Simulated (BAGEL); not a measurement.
# C2H4Br2 (1,1-dibromoethane) at HF/def2-SVP (density fitting with cc-pvqz-jkfit)

What is the vertical singlet–triplet gap of C2H4Br2 (1,1-dibromoethane) at HF/def2-SVP (density fitting with cc-pvqz-jkfit)? 

Program for the calculation: BAGEL 1.2.2.

1 further run of the same task is left out (it didn't finish). Runs told in other sessions of the task aren't counted.

### Step 1. The molecule

C2H4Br2: 8 atoms, total charge 0, spin state singlet. SMILES: `CC(Br)Br`. The coordinates come from a PBE0-D4/def2-TZVP relaxation.

Bond lengths: C1–C2 1.502 Å, C2–Br3 1.940 Å, C2–Br4 1.940 Å, C1–H5 1.090 Å, C1–H6 1.092 Å, C1–H7 1.092 Å, C2–H8 1.085 Å. Some angles: C1–C2–Br3 111.0°, C1–C2–Br4 111.0°, Br3–C2–Br4 110.9°, C1–C2–H8 113.1°, Br3–C2–H8 105.3°, Br4–C2–H8 105.3°, C2–C1–H5 110.9°, C2–C1–H6 109.6°, C2–C1–H7 109.6°, H5–C1–H6 108.8°.

### Step 2. A single-point energy at HF/def2-SVP (density fitting with cc-pvqz-jkfit)

calc.json

```json
{ "bagel" : [

{
  "title" : "molecule",
  "basis" : "svp",
  "df_basis" : "cc-pvqz-jkfit",
  "angstrom" : true,
  "geometry" : [
    { "atom" : "C", "xyz" : [       0.199360,       0.818440,       0.014520 ] },
    { "atom" : "C", "xyz" : [      -0.175820,      -0.630500,       0.141540 ] },
    { "atom" : "Br", "xyz" : [       1.284390,      -1.778920,      -0.417700 ] },
    { "atom" : "Br", "xyz" : [      -1.787320,      -1.022770,      -0.864950 ] },
    { "atom" : "H", "xyz" : [       0.413570,       1.075050,      -1.022920 ] },
    { "atom" : "H", "xyz" : [      -0.623500,       1.442730,       0.369140 ] },
    { "atom" : "H", "xyz" : [       1.086470,       1.021800,       0.618100 ] },
    { "atom" : "H", "xyz" : [      -0.397140,      -0.925810,       1.162270 ] }
  ]
},

{
  "title" : "hf"
},

{
  "title" : "print",
  "file" : "orbitals.molden",
  "orbitals" : true
}

]}
```

On the command line:

```bash
$ BAGEL_NUM_THREADS=1 BAGEL calc.json > calc.out
```

What it wrote:

```text
* using 1 threads per process

  ===============================================================
  ===============================================================

  *** Geometry ***

  { "atom" : "C", "xyz" : [      0.376736,      1.546627,      0.027439 ] },
  { "atom" : "C", "xyz" : [     -0.332252,     -1.191472,      0.267472 ] },
  { "atom" : "Br", "xyz" : [      2.427145,     -3.361672,     -0.789339 ] },
  { "atom" : "Br", "xyz" : [     -3.377545,     -1.932755,     -1.634519 ] },
  { "atom" : "H", "xyz" : [      0.781534,      2.031550,     -1.933039 ] },
  { "atom" : "H", "xyz" : [     -1.178244,      2.726365,      0.697574 ] },
  { "atom" : "H", "xyz" : [      2.053131,      1.930922,      1.168040 ] },
  { "atom" : "H", "xyz" : [     -0.750486,     -1.749527,      2.196372 ] },

  Number of auxiliary basis functions:      852

  Since a DF basis is specified, we compute 2- and 3-index integrals:
    o Being stored without compression. Storage requirement is 0.085 GB

  Number of basis functions:      112
  Number of electrons      :       86

    * METHOD: MOLECULE                             0.89

  *** RHF ***

  === Nuclear Repulsion ===
   476.5285427093

      * DIIS with orbital gradients will be used.

  === RHF iteration (svp) ===
      0      -5222.12250862          0.00846367           0.46
      1      -5222.19114399          0.00334922           0.45
      2      -5222.20056972          0.00098129           0.45
      3      -5222.20167011          0.00035126           0.45
      4      -5222.20177962          0.00005730           0.45
      5      -5222.20178815          0.00001906           0.44
      6      -5222.20178900          0.00000578           0.44
      7      -5222.20178908          0.00000171           0.44
      8      -5222.20178908          0.00000047           0.44
      9      -5222.20178909          0.00000017           0.44
     10      -5222.20178909          0.00000007           0.43
     11      -5222.20178909          0.00000004           0.42
     12      -5222.20178909          0.00000001           0.43
    * SCF iteration converged.

    * Permanent dipole moment:
           (   -0.081895,    -0.638198,    -0.516505) a.u.

    * METHOD: HF                                   6.35

    * METHOD: PRINT                                0.02

  ===============================================================
```

Run time: 7.5 s. Hardware: 1 thread of Arm Neoverse V2, shared host; peak memory 0.31 GiB.

### Step 3. The triplet, same level

hf.json

```json
{ "bagel": [

{
  "title": "molecule",
  "basis": "svp",
  "df_basis": "cc-pvqz-jkfit",
  "angstrom": "true",
  "geometry": [
    { "atom": "C", "xyz": [    0.199360,    0.818440,    0.014520 ] },
    { "atom": "C", "xyz": [   -0.175820,   -0.630500,    0.141540 ] },
    { "atom": "Br", "xyz": [    1.284390,   -1.778920,   -0.417700 ] },
    { "atom": "Br", "xyz": [   -1.787320,   -1.022770,   -0.864950 ] },
    { "atom": "H", "xyz": [    0.413570,    1.075050,   -1.022920 ] },
    { "atom": "H", "xyz": [   -0.623500,    1.442730,    0.369140 ] },
    { "atom": "H", "xyz": [    1.086470,    1.021800,    0.618100 ] },
    { "atom": "H", "xyz": [   -0.397140,   -0.925810,    1.162270 ] }
  ]
},
{
  "title": "uhf",
  "nopen": 2
},
{
  "title": "print",
  "file": "orbitals.molden",
  "orbitals": "true"
}

]}
```

On the command line:

```bash
$ BAGEL_NUM_THREADS=1 BAGEL hf.json > hf.out
```

What it wrote:

```text
* using 1 threads per process

  ===============================================================
  ===============================================================

  *** Geometry ***

  { "atom" : "C", "xyz" : [      0.376736,      1.546627,      0.027439 ] },
  { "atom" : "C", "xyz" : [     -0.332252,     -1.191472,      0.267472 ] },
  { "atom" : "Br", "xyz" : [      2.427145,     -3.361672,     -0.789339 ] },
  { "atom" : "Br", "xyz" : [     -3.377545,     -1.932755,     -1.634519 ] },
  { "atom" : "H", "xyz" : [      0.781534,      2.031550,     -1.933039 ] },
  { "atom" : "H", "xyz" : [     -1.178244,      2.726365,      0.697574 ] },
  { "atom" : "H", "xyz" : [      2.053131,      1.930922,      1.168040 ] },
  { "atom" : "H", "xyz" : [     -0.750486,     -1.749527,      2.196372 ] },

  Number of auxiliary basis functions:      852

  Since a DF basis is specified, we compute 2- and 3-index integrals:
    o Being stored without compression. Storage requirement is 0.085 GB

  Number of basis functions:      112
  Number of electrons      :       86

    * METHOD: MOLECULE                             0.88

  *** Open-shell HF ***

  === Nuclear Repulsion ===
   476.5285427093

      * DIIS with orbital gradients will be used.

  === UHF iteration (svp) ===
      0      -5221.88863289          0.01724457           0.95
      1      -5221.97131238          0.00805391           0.96
      2      -5221.98584829          0.00405460           0.95
      3      -5221.99015813          0.00084015           0.93
      4      -5221.99112209          0.00043751           0.95
      5      -5221.99137498          0.00017550           0.95
      6      -5221.99153328          0.00007825           0.95
      7      -5221.99156648          0.00005057           0.96
      8      -5221.99158277          0.00003525           0.95
      9      -5221.99159524          0.00002134           0.95
     10      -5221.99159906          0.00001699           0.94
     11      -5221.99160292          0.00001199           0.94
     12      -5221.99160478          0.00000769           0.96
     13      -5221.99160572          0.00000456           0.94
     14      -5221.99160589          0.00000245           0.94
     15      -5221.99160595          0.00000165           0.95
     16      -5221.99160597          0.00000103           0.95
     17      -5221.99160598          0.00000075           0.96
     18      -5221.99160598          0.00000056           0.94
     19      -5221.99160599          0.00000040           0.92
     20      -5221.99160599          0.00000034           0.93
     21      -5221.99160599          0.00000032           0.93
     22      -5221.99160599          0.00000033           0.92
     23      -5221.99160599          0.00000031           0.92
     24      -5221.99160599          0.00000028           0.92
     25      -5221.99160599          0.00000021           0.92
     26      -5221.99160599          0.00000014           0.91
     27      -5221.99160599          0.00000010           0.93
     28      -5221.99160599          0.00000009           0.95
     29      -5221.99160599          0.00000008           0.95
     30      -5221.99160599          0.00000007           0.95
     31      -5221.99160599          0.00000007           0.96
     32      -5221.99160599          0.00000007           0.95
     33      -5221.99160599          0.00000007           0.95
     34      -5221.99160599          0.00000008           0.95
     35      -5221.99160599          0.00000006           0.96
     36      -5221.99160599          0.00000003           0.96
     37      -5221.99160599          0.00000001           0.95
     38      -5221.99160599          0.00000001           0.95
    * SCF iteration converged.

    * S^2 (UHF) is 2.0242

    * Permanent dipole moment:
           (   -0.065195,    -0.552737,    -0.486759) a.u.

    * METHOD: UHF                                 37.44

    * METHOD: PRINT                                0.02

  ===============================================================
```

Wall time 39 s (1 thread of Arm Neoverse V2, shared host); peak memory 0.31 GiB.

### Step 4. Outcome

Level: HF/def2-SVP (density fitting with cc-pvqz-jkfit).

| quantity | value |
| --- | --- |
| singlet: total energy | -5222.20179 Eh |
| singlet: dipole moment | 2.10 D |
| singlet: HOMO energy | -10.75 eV |
| singlet: LUMO energy | 3.27 eV |
| singlet: HOMO–LUMO gap | 14.03 eV |
| triplet: total energy | -5221.99161 Eh |
| triplet: dipole moment | 1.88 D |
| triplet: ⟨S²⟩ | 2.024 |
| vertical energy of the triplet above the singlet | 5.719 eV |

At this shape the triplet lies 5.72 eV (552 kJ/mol) above the singlet.
